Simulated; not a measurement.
# FeCO3 (Siderite): the cost of one run

Method: DFT PBE+U (U_eff = 4 eV on Fe 3d), scalar-relativistic, plane waves, PAW.

### Step 1. Starting point

The structure is trigonal, space group R-3c (No. 167). Conventional cell: a = 4.689 Å, b = 4.689 Å, c = 15.373 Å, α = 90.00°, β = 90.00°, γ = 120.00°. Fe (site symmetry -3) has 6 O at 2.14 Å as nearest neighbours. Around C (site symmetry 32) lie 3 O at 1.29 Å. O (site symmetry 2) is surrounded by 1 C at 1.29 Å.

Coordinates:

```
Fe C O
1.0
     2.34435    1.35351    5.12433
    -2.34435    1.35351    5.12433
     0.00000   -2.70702    5.12433
Fe C O
2 2 6
Cartesian
  0.0000 0.0000 0.0000
  0.0000 0.0000 7.6865
  0.0000 0.0000 3.8432
  0.0000 0.0000 11.5297
  -1.0582 1.3535 8.9676
  -0.6431 -1.5932 8.9676
  1.7013 0.2397 8.9676
  1.0582 -1.3535 6.4054
  0.6431 1.5932 6.4054
  -1.7013 -0.2397 6.4054
```

The moments start at Fe 4.00 μB.

### Step 2. First run, at the start cell

Input file input.yaml:

```yaml
crystal:
  lattice:
    - [2.34435, 1.3535111036, 5.1243333333]
    - [-2.34435, 1.3535111036, 5.1243333333]
    - [0.0, -2.7070222071, 5.1243333333]
  atoms:
    - { symbol: Fe, position: [0.0, 0.0, 0.0], spin: 4.0 }
    - { symbol: Fe, position: [0.5, 0.5, 0.5], spin: 4.0 }
    - { symbol: C, position: [0.25, 0.25, 0.25] }
    - { symbol: C, position: [0.75, 0.75, 0.75] }
    - { symbol: O, position: [0.5243, 0.9757, 0.25] }
    - { symbol: O, position: [0.25, 0.5243, 0.9757] }
    - { symbol: O, position: [0.9757, 0.25, 0.5243] }
    - { symbol: O, position: [0.4757, 0.0243, 0.75] }
    - { symbol: O, position: [0.75, 0.4757, 0.0243] }
    - { symbol: O, position: [0.0243, 0.75, 0.4757] }
basis:
  ecutwfc: 420
  ecutrho_ratio: 4
kpoints:
  mp_grid: { grid: [4, 4, 4] }
hamiltonian:
  xc: pbe
  hubbard: { sites: [{ species: Fe, l: d, u_eff: 4.0 }] }
scf:
  occupations: { method: gaussian, width: 0.05 }
output:
  forces: true
  stress: true
  eigenvalues: true
  populations: true
  hubbard: { sites: [{ species: Fe, l: d }] }
magnetization:
  spin_polarized: true
```

Started as:

```console
$ dft run input.yaml --threads 4 --pin off --max-ram 10240MiB --backend cpu --events-out ev --progress --plain --runs-dir out
```

What time and memory should one allow on 4 threads of Arm Neoverse V2, shared host?

About 1.9 min, with a peak of 1.4 GiB.
